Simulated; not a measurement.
# FK (SMILES [F][K]): HF/def2-mTZVP

Aim: the vertical ionisation energy of FK at HF/def2-mTZVP, from 2 runs. 

Program for the calculation: unnamed code.

## 1. The system as given

FK: 2 atoms, total charge 0, spin state singlet. SMILES: `[F][K]`. Geometry: relaxed at PBE0-D4/def2-TZVP.

Bond lengths: F1–K2 2.188 Å.

## 2. A single-point energy at HF/def2-mTZVP

The input, molecule.yaml:

```yaml
basis:
  gaussian: {orbitals: def2-mTZVP}
crystal:
  periodic: [false, false, false]
  atoms:
    - {symbol: F, position_ang: [0.946100, -0.362400, 0.470400]}
    - {symbol: K, position_ang: [-0.916600, 0.302200, -0.466300]}
hamiltonian: {xc: hf}
accuracy: high
scf: {omitted_lower_state_checks: [orbital_swaps]}
output: {orbitals: {seedname: orbitals}}
```

Launch:

```console
$ dft run molecule.yaml --threads 1 --pin off --max-ram 2610MiB --events-out events.jsonl --progress --plain --runs-dir runs
```

The program printed:

```text
Warning: RAYON_NUM_THREADS=1 ignored (pool sized by the plan → 1); use --threads N
Functional definition: HF
  name "HF"
  exchange = exact_x
  correlation = 0
these checks for a lower state are left out or cut short: orbital_swaps
690 factors; integrals over basis functions are off by at most 4.3e-9 eV
mean field evaluation 1: about -19008.8313 eV, gradient 4.1e1 eV
mean field evaluation 2: about -19008.8348 eV, gradient 4.1e1 eV
mean field evaluation 4: about -19011.4615 eV, gradient 1.1e0 eV
mean field evaluation 8: about -19011.4620 eV, gradient 2.0e-4 eV
mean field -19011.46197737 eV, -698.6583412366 hartree, gradient 3.1e-8 eV, S^2 0.000000; 0 other end points of the search recorded, 0 dependent functions left out
reference -19011.46197737 eV, -698.6583412366 hartree; 14, 14 occupied and 23, 23 virtual orbitals, 690 factors
Total energy: -19011.46197737 eV, -698.6583412366 hartree
Checks for a lower state left out: orbital_swaps
```

It took 0.38 s on 1 thread of Arm Neoverse V1, shared host.

## 3. The doublet cation

The input, molecule.yaml:

```yaml
crystal:
  periodic: [false, false, false]
  atoms:
    - {symbol: F, position_ang: [0.946100, -0.362400, 0.470400]}
    - {symbol: K, position_ang: [-0.916600, 0.302200, -0.466300]}
basis:
  gaussian: {orbitals: def2-mTZVP}
magnetization: {spin_polarized: false, initial_magnetization: 1}
output: {orbitals: {seedname: orbitals}}
accuracy: high
total_charge: 1
hamiltonian: {xc: hf}
scf: {omitted_lower_state_checks: [orbital_swaps]}
```

Launch:

```console
$ dft run molecule.yaml --threads 1 --pin off --max-ram 2610MiB --events-out events.jsonl --progress --plain --runs-dir runs
```

The program printed:

```text
Warning: RAYON_NUM_THREADS=1 ignored (pool sized by the plan → 1); use --threads N
[... 4 set-up lines as earlier in the session ...]
these checks for a lower state are left out or cut short: orbital_swaps
690 factors; integrals over basis functions are off by at most 4.3e-9 eV
mean field evaluation 1: about -18980.7474 eV, gradient 9.0e1 eV
mean field evaluation 2: about -18980.7501 eV, gradient 9.0e1 eV
mean field evaluation 4: about -19003.4794 eV, gradient 1.6e1 eV
mean field evaluation 8: about -19004.1221 eV, gradient 1.7e-1 eV
mean field evaluation 16: about -19004.1221 eV, gradient 3.2e-1 eV
mean field evaluation 32: about -19004.1261 eV, gradient 1.3e-2 eV
mean field evaluation 64: about -19004.1261 eV, gradient 6.5e-4 eV
mean field evaluation 96: about -19004.1223 eV, gradient 3.9e-7 eV
mean field evaluation 128: about -19004.1181 eV, gradient 1.1e0 eV
mean field evaluation 160: about -19004.1223 eV, gradient 1.9e-4 eV
mean field -19004.12614661 eV, -698.3887544285 hartree, gradient 1.2e-8 eV, S^2 0.750000; 6 other end points of the search recorded, 0 dependent functions left out
reference -19004.12614661 eV, -698.3887544285 hartree; 14, 13 occupied and 23, 24 virtual orbitals, 690 factors
Total energy: -19004.12614661 eV, -698.3887544285 hartree
Checks for a lower state left out: orbital_swaps
```

Run time: 1.2 s. Hardware: 1 thread of Arm Neoverse V1, shared host.

## 4. Outcome

Level: HF/def2-mTZVP.

| quantity | value |
| --- | --- |
| singlet FK: total energy | -698.65834 Eh |
| singlet FK: HOMO energy | -10.56 eV |
| singlet FK: LUMO energy | -0.10 eV |
| singlet FK: HOMO–LUMO gap | 10.46 eV |
| doublet cation: total energy | -698.38875 Eh |
| doublet cation: ⟨S²⟩ | 0.750 |
| vertical ionisation energy (to the doublet cation) | 7.336 eV |

In words: Removing an electron at fixed nuclei costs 7.34 eV (708 kJ/mol). −ε(HOMO) before ionisation, 10.56 eV, is 3.22 eV above this ionisation energy.
